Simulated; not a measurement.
# C2H6Cl2Si: molecular dynamics

Purpose: to follow the molecule's vibrations and see whether its bonds hold. The start is relaxed first. Runs: 40 steps of 2.5 fs at constant energy, with velocities drawn for 300 K; 250 steps of 0.5 fs at constant energy, with velocities drawn for 400 K. SMILES of the start: C[SiH](Cl)CCl.

Method: RKS r2SCANh/STO-3G.

### 1 The system as given

Bond lengths: C1–Si2 1.814 Å, Si2–Cl3 2.032 Å, Si2–C4 1.874 Å, C4–Cl5 1.812 Å, C1–H6 1.089 Å, C1–H7 1.062 Å, C1–H8 1.151 Å, Si2–H9 1.528 Å, C4–H10 1.021 Å, C4–H11 1.102 Å. Angles (14 of 18 angles, heavy atoms first): C1–Si2–Cl3 105.7°, C1–Si2–C4 115.9°, Cl3–Si2–C4 107.3°, Si2–C4–Cl5 107.7°, C1–Si2–H9 110.9°, Cl3–Si2–H9 105.1°, C4–Si2–H9 111.1°, Si2–C1–H6 113.4°, Si2–C1–H7 113.4°, Si2–C1–H8 107.8°, Si2–C4–H10 112.8°, Si2–C4–H11 107.8°, Cl5–C4–H10 109.7°, Cl5–C4–H11 104.5°.

Structure file:

```xyz
11

C    -1.3228   -0.4802    0.6668
Si    0.3936    0.0957    0.5577
Cl    1.5145   -1.3393    1.4605
C     1.0723    0.3248   -1.1737
Cl    0.0675    1.5895   -1.9955
H    -1.6769   -0.5905    1.6906
H    -1.5092   -1.3623    0.1047
H    -1.9992    0.3418    0.2292
H     0.6019    1.3534    1.3999
H     2.0536    0.6080   -1.1792
H     0.8702   -0.5980   -1.7402
```

### 2 Preparing the start

The input, input.yaml:

```yaml
crystal:
  periodic: [false, false, false]
  atoms:
    - { symbol: C, position_ang: [-1.3228, -0.4802, 0.6668] }
    - { symbol: Si, position_ang: [0.3936, 0.0957, 0.5577] }
    - { symbol: Cl, position_ang: [1.5145, -1.3393, 1.4605] }
    - { symbol: C, position_ang: [1.0723, 0.3248, -1.1737] }
    - { symbol: Cl, position_ang: [0.0675, 1.5895, -1.9955] }
    - { symbol: H, position_ang: [-1.6769, -0.5905, 1.6906] }
    - { symbol: H, position_ang: [-1.5092, -1.3623, 0.1047] }
    - { symbol: H, position_ang: [-1.9992, 0.3418, 0.2292] }
    - { symbol: H, position_ang: [0.6019, 1.3534, 1.3999] }
    - { symbol: H, position_ang: [2.0536, 0.608, -1.1792] }
    - { symbol: H, position_ang: [0.8702, -0.598, -1.7402] }
basis:
  gaussian: { orbitals: STO-3G }
hamiltonian:
  xc: r2scanh
relax:
  f_tol: 0.02
  max_steps: 40
scf:
  lower_state_search: "off"
```

Started as:

```console
$ dft run input.yaml --threads 1 --pin off --max-ram 2048MiB --backend cpu --events-out ev --progress --plain --runs-dir out
```

The program printed, cut to the lines that bear on the results:

```text
Warning: RAYON_NUM_THREADS=1 ignored (pool sized by the plan → 1); use --threads N
[...]
Functional definition: r2SCANh
[...]
579 factors; integrals over basis functions are off by at most 7.8e-6 eV
[...]
mean field -34705.37091506 eV, -1275.3988569830 hartree, gradient 8.9e-6 eV, S^2 0.000000; 0 other end points of the search recorded, 0 dependent functions left out
[...]
reference -34705.37092079 eV, -1275.3988571938 hartree; 33, 33 occupied and 10, 10 virtual orbitals, 579 factors
relax step   1: F+E_penalty+E_count = -34705.37091506 eV  Δ(F+E_penalty+E_count) = +0.000e0 eV  max|allowed force component| = 4.237e0 eV/Å  Δτ_max = 0.0000 Å  (11 SCF iters, accepted)
[...]
relax step   4: F+E_penalty+E_count = -34705.89196841 eV  Δ(F+E_penalty+E_count) = -3.987e-3 eV  max|allowed force component| = 7.232e-2 eV/Å  Δτ_max = 0.0145 Å  (16 SCF iters, accepted)
[...]
relax step   5: F+E_penalty+E_count = -34705.89247484 eV  Δ(F+E_penalty+E_count) = -5.064e-4 eV  max|allowed force component| = 1.384e-2 eV/Å  Δτ_max = 0.0193 Å  (16 SCF iters, accepted)
Total energy: -34705.89248065 eV, -1275.4180241650 hartree
Atom 0 at    -1.376410    -0.435625     0.656428 Å, force     0.000376     0.013839    -0.011035 eV/Å
Atom 1 at     0.403650     0.106538     0.619630 Å, force     0.007232    -0.011512     0.003055 eV/Å
Atom 2 at     1.614250    -1.383287     1.483946 Å, force    -0.011935     0.007852    -0.007327 eV/Å
Atom 3 at     1.022810     0.308505    -1.148650 Å, force    -0.006107    -0.003265     0.005107 eV/Å
Atom 4 at     0.035141     1.620603    -1.987530 Å, force     0.002110     0.002688     0.002944 eV/Å
Atom 5 at    -1.723166    -0.574278     1.683341 Å, force    -0.004652    -0.002488     0.003657 eV/Å
Atom 6 at    -1.519555    -1.374775     0.116299 Å, force     0.009640     0.000945     0.006950 eV/Å
Atom 7 at    -2.000967     0.328505     0.183744 Å, force    -0.006211    -0.008915     0.002413 eV/Å
Atom 8 at     0.630346     1.327366     1.358933 Å, force     0.003101     0.000363    -0.000100 eV/Å
Atom 9 at     2.074611     0.624594    -1.196991 Å, force     0.004627     0.004132    -0.004754 eV/Å
Atom 10 at     0.904791    -0.605246    -1.748349 Å, force     0.001818    -0.003638    -0.000910 eV/Å
Dipole moment:    -0.186718     0.052729     0.013927 e Å
Checks for a lower state left out: stability, starts, cluster_reference, orbital_swaps, neighbouring_geometries, increment
```

Run time: 10 s. Hardware: 1 thread of Intel Xeon 6975P-C (Granite Rapids), shared host; peak memory 0.13 GiB.

Relaxation path:

| step | energy from step 1 (eV) | largest force component (eV/Å) |
| --- | --- | --- |
| 1 | 0.0000 | 4.2372 |
| 2 | -0.4630 | 0.6470 |
| 3 | -0.5171 | 0.2859 |
| 4 | -0.5211 | 0.0723 |
| 5 | -0.5216 | 0.0138 |

Step 1 is the start.

After: Bond lengths: C1–Si2 1.861 Å, Si2–Cl3 2.105 Å, Si2–C4 1.884 Å, C4–Cl5 1.844 Å, C1–H6 1.093 Å, C1–H7 1.093 Å, C1–H8 1.094 Å, Si2–H9 1.445 Å, C4–H10 1.099 Å, C4–H11 1.099 Å. Angles (14 of 18 angles, heavy atoms first): C1–Si2–Cl3 109.6°, C1–Si2–C4 111.3°, Cl3–Si2–C4 105.8°, Si2–C4–Cl5 109.1°, C1–Si2–H9 112.7°, Cl3–Si2–H9 107.3°, C4–Si2–H9 109.8°, Si2–C1–H6 111.0°, Si2–C1–H7 111.5°, Si2–C1–H8 109.5°, Si2–C4–H10 112.7°, Si2–C4–H11 112.8°, Cl5–C4–H10 106.7°, Cl5–C4–H11 106.6°.

### 3 Run 1

40 steps of 2.5 fs at constant energy, with velocities drawn for 300 K, from the relaxed start.

The input, input.yaml:

```yaml
crystal:
  periodic: [false, false, false]
  atoms:
    - { symbol: C, position_ang: [-1.37641, -0.435625, 0.656428] }
    - { symbol: Si, position_ang: [0.40365, 0.106538, 0.61963] }
    - { symbol: Cl, position_ang: [1.61425, -1.383287, 1.483946] }
    - { symbol: C, position_ang: [1.02281, 0.308505, -1.14865] }
    - { symbol: Cl, position_ang: [0.035141, 1.620603, -1.98753] }
    - { symbol: H, position_ang: [-1.723166, -0.574278, 1.683341] }
    - { symbol: H, position_ang: [-1.519555, -1.374775, 0.116299] }
    - { symbol: H, position_ang: [-2.000967, 0.328505, 0.183744] }
    - { symbol: H, position_ang: [0.630346, 1.327366, 1.358933] }
    - { symbol: H, position_ang: [2.074611, 0.624594, -1.196991] }
    - { symbol: H, position_ang: [0.904791, -0.605246, -1.748349] }
basis:
  gaussian: { orbitals: STO-3G }
hamiltonian:
  xc: r2scanh
md:
  timestep: 2.5
  n_steps: 40
  ensemble: nve
  temperature: 300.0
  initial_velocities: maxwell_boltzmann
  seed: 885057
scf:
  lower_state_search: "off"
```

Started as:

```console
$ dft run input.yaml --threads 1 --pin off --max-ram 2048MiB --backend cpu --events-out ev --progress --plain --runs-dir out
```

The program printed, cut to the lines that bear on the results:

```text
Warning: RAYON_NUM_THREADS=1 ignored (pool sized by the plan → 1); use --threads N
[...]
[... 1 set-up line as earlier in the session ...]
[...]
578 factors; integrals over basis functions are off by at most 1.2e-5 eV
[...]
mean field -34705.89242657 eV, -1275.4180221776 hartree, gradient 1.0e-6 eV, S^2 0.000000; 0 other end points of the search recorded, 0 dependent functions left out
[...]
reference -34705.89243234 eV, -1275.4180223898 hartree; 33, 33 occupied and 10, 10 virtual orbitals, 578 factors
md step     0: t =     0.00 fs  T =   300.0 K  F+E_penalty+E_count = -34705.89242657 eV  E_kin = 0.349002 eV  conserved = -34705.54342457 eV  (12 SCF iters)
[...]
md step    10: t =    25.00 fs  T =   146.0 K  F+E_penalty+E_count = -34705.61218221 eV  E_kin = 0.169898 eV  conserved = -34705.44228422 eV  (16 SCF iters)
[...]
Atom 2 at     1.631129    -1.328575     1.489438 Å, force     0.476899    -0.748248     0.271841 eV/Å
Atom 3 at     0.962972     0.273213    -1.236685 Å, force     0.017971    -2.087771     0.982812 eV/Å
Atom 4 at     0.096314     1.666822    -1.985169 Å, force    -0.557394     0.595305    -0.481239 eV/Å
Atom 5 at    -1.646779    -0.464232     1.819140 Å, force    -0.392681    -0.661421     0.193710 eV/Å
Atom 6 at    -1.629979    -1.446902     0.259401 Å, force    -0.127397    -0.050876     0.393007 eV/Å
Atom 7 at    -1.994516     0.301374     0.295770 Å, force    -0.313224    -0.110888    -0.210317 eV/Å
Atom 8 at     0.666223     1.276716     1.263853 Å, force    -0.357477    -0.021730     0.027171 eV/Å
Atom 9 at     2.033210     0.531771    -1.241935 Å, force    -0.008781    -0.106880    -0.013336 eV/Å
Atom 10 at     0.817261    -0.662699    -1.865564 Å, force     0.082129     1.256846     0.593975 eV/Å
Dipole moment:    -0.271557    -0.019700     0.004939 e Å
Checks for a lower state left out: stability, starts, cluster_reference, orbital_swaps, neighbouring_geometries, increment
```

Wall time 67 s (1 thread of Intel Xeon 6975P-C (Granite Rapids), shared host); peak memory 0.12 GiB.

### 4 The trajectory

The trajectory, every 3 steps (energies from step 0):

| time (fs) | T (K) | potential energy change (meV/atom) | total energy change (meV/atom) |
| --- | --- | --- | --- |
| 0.0 | 300 | 0.0 | 0.00 |
| 7.5 | 137 | 30.1 | 12.82 |
| 15.0 | 217 | 32.5 | 23.63 |
| 22.5 | 157 | 26.7 | 11.58 |
| 30.0 | 114 | 25.5 | 5.84 |
| 37.5 | 189 | 22.7 | 10.99 |
| 45.0 | 132 | 40.3 | 22.46 |
| 52.5 | 163 | 42.5 | 27.95 |
| 60.0 | 204 | 28.0 | 17.87 |
| 67.5 | 116 | 23.6 | 4.11 |
| 75.0 | 260 | 13.3 | 9.08 |
| 82.5 | 204 | 38.7 | 28.48 |
| 90.0 | 135 | 34.1 | 16.70 |
| 97.5 | 160 | 21.7 | 6.85 |
| 100.0 | 138 | 19.9 | 2.79 |

time (fs), T (K) and a bar:
```
      0.0        300 ##############################
      5.0        116 #
      7.5        137 ####
     12.5        228 ###################
     17.5        149 ######
     22.5        157 ########
     25.0        146 ######
     30.0        114 #
     35.0        188 #############
     40.0        153 #######
     42.5        108 
     47.5        207 ###############
     52.5        163 ########
     57.5        192 #############
     60.0        204 ###############
     65.0        143 #####
     70.0        115 #
     75.0        260 ########################
     77.5        164 #########
     82.5        204 ###############
     87.5        209 ################
     92.5        143 #####
     95.0        205 ###############
    100.0        138 #####
```

### 5 Snapshots as a file

Positions (Å) and forces (eV/Å):

```xyz
11
time_fs=12.5 T=228 dE=0.3440
C    -1.394   -0.471    0.642    0.802    0.134    0.265
Si    0.400    0.148    0.621   -0.119   -1.509    0.693
Cl    1.623   -1.392    1.483   -0.400    0.521   -0.248
C     1.013    0.274   -1.118   -1.845   -2.506   -2.826
Cl    0.039    1.631   -1.992    0.561   -0.603    0.399
H    -1.684   -0.660    1.683   -0.252    0.309   -0.148
H    -1.540   -1.425    0.104    0.301    0.566   -0.039
H    -2.006    0.319    0.189   -0.274   -0.283    0.187
H     0.727    1.348    1.350   -0.287    0.127    0.082
H     2.061    0.490   -1.227    0.998    0.460   -0.103
H     0.802   -0.735   -1.746    0.516    2.785    1.738
11
time_fs=25.0 T=146 dE=0.2802
C    -1.352   -0.454    0.658   -0.803   -0.317   -0.039
Si    0.393    0.135    0.650    0.198    0.197   -0.752
Cl    1.618   -1.381    1.473   -0.154    0.307    0.021
C     0.964    0.268   -1.185    2.078    2.494    2.530
Cl    0.059    1.623   -1.985   -0.485    0.581   -0.388
H    -1.772   -0.706    1.635    0.442   -0.185    0.146
H    -1.347   -1.339    0.038   -0.318   -0.762   -0.075
H    -2.102    0.198    0.207    0.436    0.571   -0.203
H     0.516    1.380    1.365    0.406    0.065    0.074
H     2.068    0.540   -1.278   -1.437   -0.649    0.112
H     0.744   -0.602   -1.714   -0.362   -2.303   -1.426
11
time_fs=37.5 T=189 dE=0.2498
C    -1.350   -0.500    0.651    0.209    0.532    0.130
Si    0.396    0.122    0.650    0.178   -0.471   -0.657
Cl    1.607   -1.358    1.464    0.468   -0.408    0.315
C     0.951    0.256   -1.143   -2.128   -2.116   -1.416
Cl    0.066    1.633   -1.990   -0.069    0.136    0.046
H    -1.650   -0.656    1.690   -0.364   -0.232   -0.144
H    -1.494   -1.415    0.042    0.074    0.653    0.420
H    -1.908    0.350    0.243   -0.553   -0.438   -0.072
H     0.665    1.338    1.377   -0.184    0.122    0.024
H     1.984    0.447   -1.269    1.876    0.389   -0.143
H     0.698   -0.696   -1.774    0.494    1.832    1.497
11
time_fs=50.0 T=223 dE=0.3553
C    -1.375   -0.479    0.678   -0.157   -0.337    0.322
Si    0.402    0.103    0.627   -1.083    0.578    0.739
Cl    1.613   -1.352    1.468    0.439   -0.562    0.315
C     0.949    0.232   -1.129    3.300    3.668    0.340
Cl    0.068    1.649   -1.995    0.443   -0.795    0.424
H    -1.734   -0.772    1.670    0.200    0.593    0.217
H    -1.489   -1.395    0.121    0.218   -0.544   -0.710
H    -2.079    0.225    0.232    0.100    0.325    0.136
H     0.635    1.327    1.356   -0.018    0.042   -0.013
H     2.108    0.418   -1.246   -2.691   -0.344    0.228
H     0.707   -0.643   -1.618   -0.750   -2.625   -1.998
11
time_fs=62.5 T=228 dE=0.1477
C    -1.398   -0.486    0.704    0.066   -0.173   -0.570
Si    0.362    0.106    0.627    0.612   -0.152   -0.828
Cl    1.636   -1.365    1.484   -0.294    0.333   -0.099
C     0.956    0.258   -1.202    0.676   -0.901   -0.013
Cl    0.084    1.644   -1.988   -0.541    0.829   -0.318
H    -1.695   -0.640    1.746   -0.063   -0.448   -0.143
H    -1.464   -1.407    0.086   -0.305    0.409    0.791
H    -2.087    0.256    0.281    0.213   -0.028   -0.052
H     0.574    1.362    1.317    0.082   -0.084   -0.015
H     2.050    0.520   -1.286   -0.949   -0.537    0.147
H     0.717   -0.626   -1.872    0.502    0.752    1.100
11
time_fs=75.0 T=260 dE=0.1464
C    -1.413   -0.500    0.722    0.193    0.952    0.480
Si    0.350    0.098    0.593    0.803   -0.968    0.223
Cl    1.649   -1.366    1.495   -0.532    0.625   -0.377
C     0.960    0.247   -1.193    2.158    0.703    0.650
Cl    0.084    1.661   -1.991    0.028   -0.261   -0.117
H    -1.684   -0.604    1.777   -0.029   -0.045   -0.011
H    -1.652   -1.426    0.216    0.169   -0.323   -0.337
H    -2.019    0.310    0.310   -0.343   -0.125   -0.097
H     0.588    1.348    1.288   -0.133   -0.122   -0.043
H     2.091    0.481   -1.231   -1.923   -0.245    0.097
H     0.823   -0.671   -1.763   -0.391   -0.192   -0.469
11
time_fs=87.5 T=209 dE=0.2517
C    -1.428   -0.462    0.750   -0.028   -1.468   -0.177
Si    0.367    0.047    0.570   -0.988    0.807    1.625
Cl    1.641   -1.344    1.493   -0.047   -0.142   -0.029
C     0.971    0.239   -1.150    2.133    1.844   -1.379
Cl    0.084    1.673   -1.996    0.390   -0.533    0.532
H    -1.698   -0.655    1.799    0.171    0.566   -0.095
H    -1.569   -1.449    0.281   -0.019    0.303   -0.185
H    -2.160    0.218    0.295    0.385    0.131    0.156
H     0.540    1.303    1.272    0.212   -0.091   -0.077
H     2.111    0.489   -1.206   -2.304   -0.583    0.075
H     0.746   -0.592   -1.800    0.095   -0.835   -0.445
11
time_fs=100.0 T=138 dE=0.2190
C    -1.415   -0.500    0.758    0.387    0.944   -0.264
Si    0.351    0.029    0.599    0.793    0.992   -1.493
Cl    1.631   -1.329    1.489    0.477   -0.748    0.272
C     0.963    0.273   -1.237    0.018   -2.088    0.983
Cl    0.096    1.667   -1.985   -0.557    0.595   -0.481
H    -1.647   -0.464    1.819   -0.393   -0.661    0.194
H    -1.630   -1.447    0.259   -0.127   -0.051    0.393
H    -1.994    0.301    0.296   -0.313   -0.111   -0.210
H     0.666    1.277    1.264   -0.357   -0.022    0.027
H     2.033    0.532   -1.242   -0.009   -0.107   -0.013
H     0.817   -0.663   -1.866    0.082    1.257    0.594
```

On run 1: The temperature starts at 300 K and averages 177 K in the second half, where it ranges from 115 to 260 K; a mean near half the start is what vibrations about a minimum give, since they share energy equally between motion and strain. The total energy strays from its start by at most 29.04 meV/atom, 159 % of the mean kinetic energy, which is poor: the step of 2.5 fs is too long for the fastest motion. The bonds all hold.

### 6 Run 2

250 steps of 0.5 fs at constant energy, with velocities drawn for 400 K, starting from the last frame of an earlier run, with new velocities.

The input, input.yaml:

```yaml
crystal:
  periodic: [false, false, false]
  atoms:
    - { symbol: C, position_ang: [-1.414866, -0.499896, 0.758153] }
    - { symbol: Si, position_ang: [0.351497, 0.028543, 0.599065] }
    - { symbol: Cl, position_ang: [1.631129, -1.328575, 1.489438] }
    - { symbol: C, position_ang: [0.962972, 0.273213, -1.236685] }
    - { symbol: Cl, position_ang: [0.096314, 1.666822, -1.985169] }
    - { symbol: H, position_ang: [-1.646779, -0.464232, 1.81914] }
    - { symbol: H, position_ang: [-1.629979, -1.446902, 0.259401] }
    - { symbol: H, position_ang: [-1.994516, 0.301374, 0.29577] }
    - { symbol: H, position_ang: [0.666223, 1.276716, 1.263853] }
    - { symbol: H, position_ang: [2.03321, 0.531771, -1.241935] }
    - { symbol: H, position_ang: [0.817261, -0.662699, -1.865564] }
basis:
  gaussian: { orbitals: STO-3G }
hamiltonian:
  xc: r2scanh
md:
  timestep: 0.5
  n_steps: 250
  ensemble: nve
  temperature: 400.0
  initial_velocities: maxwell_boltzmann
  seed: 801129
scf:
  lower_state_search: "off"
```

Started as:

```console
$ dft run input.yaml --threads 1 --pin off --max-ram 2048MiB --backend cpu --events-out ev --progress --plain --runs-dir out
```

The program printed, cut to the lines that bear on the results:

```text
Warning: RAYON_NUM_THREADS=1 ignored (pool sized by the plan → 1); use --threads N
[...]
[... 1 set-up line as earlier in the session ...]
[...]
576 factors; integrals over basis functions are off by at most 1.4e-5 eV
[...]
mean field -34705.67341256 eV, -1275.4099735614 hartree, gradient 7.6e-6 eV, S^2 0.000000; 0 other end points of the search recorded, 0 dependent functions left out
[...]
reference -34705.67341826 eV, -1275.4099737708 hartree; 33, 33 occupied and 10, 10 virtual orbitals, 576 factors
md step     0: t =     0.00 fs  T =   400.0 K  F+E_penalty+E_count = -34705.67341256 eV  E_kin = 0.465336 eV  conserved = -34705.20807657 eV  (11 SCF iters)
[...]
md step    18: t =     9.00 fs  T =   373.2 K  F+E_penalty+E_count = -34705.64164496 eV  E_kin = 0.434143 eV  conserved = -34705.20750244 eV  (17 SCF iters)
[...]
md step    36: t =    18.00 fs  T =   308.8 K  F+E_penalty+E_count = -34705.56622889 eV  E_kin = 0.359242 eV  conserved = -34705.20698701 eV  (17 SCF iters)
[...]
md step    54: t =    27.00 fs  T =   259.8 K  F+E_penalty+E_count = -34705.50914515 eV  E_kin = 0.302276 eV  conserved = -34705.20686921 eV  (17 SCF iters)
[...]
md step    71: t =    35.50 fs  T =   294.6 K  F+E_penalty+E_count = -34705.54954880 eV  E_kin = 0.342675 eV  conserved = -34705.20687396 eV  (17 SCF iters)
md step    72: t =    36.00 fs  T =   309.5 K  F+E_penalty+E_count = -34705.56731917 eV  E_kin = 0.360101 eV  conserved = -34705.20721803 eV  (17 SCF iters)
```

### 7 The log goes on: dynamics from the last frame of an earlier run

The log, continued, cut to the lines that bear on the results:

```text
md step    73: t =    36.50 fs  T =   321.4 K  F+E_penalty+E_count = -34705.58130319 eV  E_kin = 0.373935 eV  conserved = -34705.20736801 eV  (17 SCF iters)
[...]
md step    97: t =    48.50 fs  T =   263.6 K  F+E_penalty+E_count = -34705.51298694 eV  E_kin = 0.306677 eV  conserved = -34705.20631022 eV  (17 SCF iters)
[...]
md step   121: t =    60.50 fs  T =   339.7 K  F+E_penalty+E_count = -34705.60347585 eV  E_kin = 0.395181 eV  conserved = -34705.20829446 eV  (17 SCF iters)
[...]
md step   145: t =    72.50 fs  T =   320.4 K  F+E_penalty+E_count = -34705.57853474 eV  E_kin = 0.372737 eV  conserved = -34705.20579736 eV  (17 SCF iters)
[...]
md step   169: t =    84.50 fs  T =   259.7 K  F+E_penalty+E_count = -34705.51042965 eV  E_kin = 0.302173 eV  conserved = -34705.20825702 eV  (17 SCF iters)
md step   170: t =    85.00 fs  T =   254.2 K  F+E_penalty+E_count = -34705.50363421 eV  E_kin = 0.295733 eV  conserved = -34705.20790109 eV  (17 SCF iters)
```

### 8 The output, continued: dynamics from the last frame of an earlier run

Output, continued, cut to the lines that bear on the results:

```text
md step   171: t =    85.50 fs  T =   238.2 K  F+E_penalty+E_count = -34705.48424908 eV  E_kin = 0.277155 eV  conserved = -34705.20709361 eV  (17 SCF iters)
[...]
md step   191: t =    95.50 fs  T =   284.4 K  F+E_penalty+E_count = -34705.53752168 eV  E_kin = 0.330868 eV  conserved = -34705.20665374 eV  (17 SCF iters)
[...]
md step   211: t =   105.50 fs  T =   169.9 K  F+E_penalty+E_count = -34705.40383832 eV  E_kin = 0.197694 eV  conserved = -34705.20614424 eV  (17 SCF iters)
[...]
md step   231: t =   115.50 fs  T =   246.0 K  F+E_penalty+E_count = -34705.49242655 eV  E_kin = 0.286161 eV  conserved = -34705.20626560 eV  (17 SCF iters)
[...]
md step   249: t =   124.50 fs  T =   257.4 K  F+E_penalty+E_count = -34705.50628526 eV  E_kin = 0.299404 eV  conserved = -34705.20688130 eV  (17 SCF iters)
[...]
Atom 2 at     1.599230    -1.415082     1.491207 Å, force    -0.253829     0.179838    -0.096138 eV/Å
Atom 3 at     1.134573     0.397234    -1.185656 Å, force     0.022430    -2.339333     0.658928 eV/Å
Atom 4 at    -0.025777     1.536933    -1.934247 Å, force    -0.911995     1.116948    -0.934039 eV/Å
Atom 5 at    -1.758068    -0.340497     1.588036 Å, force    -0.634054     0.776914     1.357787 eV/Å
Atom 6 at    -1.611854    -1.265714     0.216547 Å, force     0.164803    -0.202741    -0.829374 eV/Å
Atom 7 at    -1.863157     0.502357    -0.019541 Å, force    -0.258831    -0.405663     0.467562 eV/Å
Atom 8 at     0.765064     1.332404     1.273384 Å, force    -0.088673     0.173521     0.253458 eV/Å
Atom 9 at     2.043649     0.947447    -0.981301 Å, force     0.931345     0.263382    -0.593642 eV/Å
Atom 10 at     1.310460    -0.467659    -1.929198 Å, force    -0.240087     1.333498     1.617174 eV/Å
Dipole moment:    -0.160703     0.111222    -0.001201 e Å
Checks for a lower state left out: stability, starts, cluster_reference, orbital_swaps, neighbouring_geometries, increment
```

Wall time 8 min (1 thread of Intel Xeon 6975P-C (Granite Rapids), shared host); peak memory 0.12 GiB.

(Part 1 of 2 ends here.)
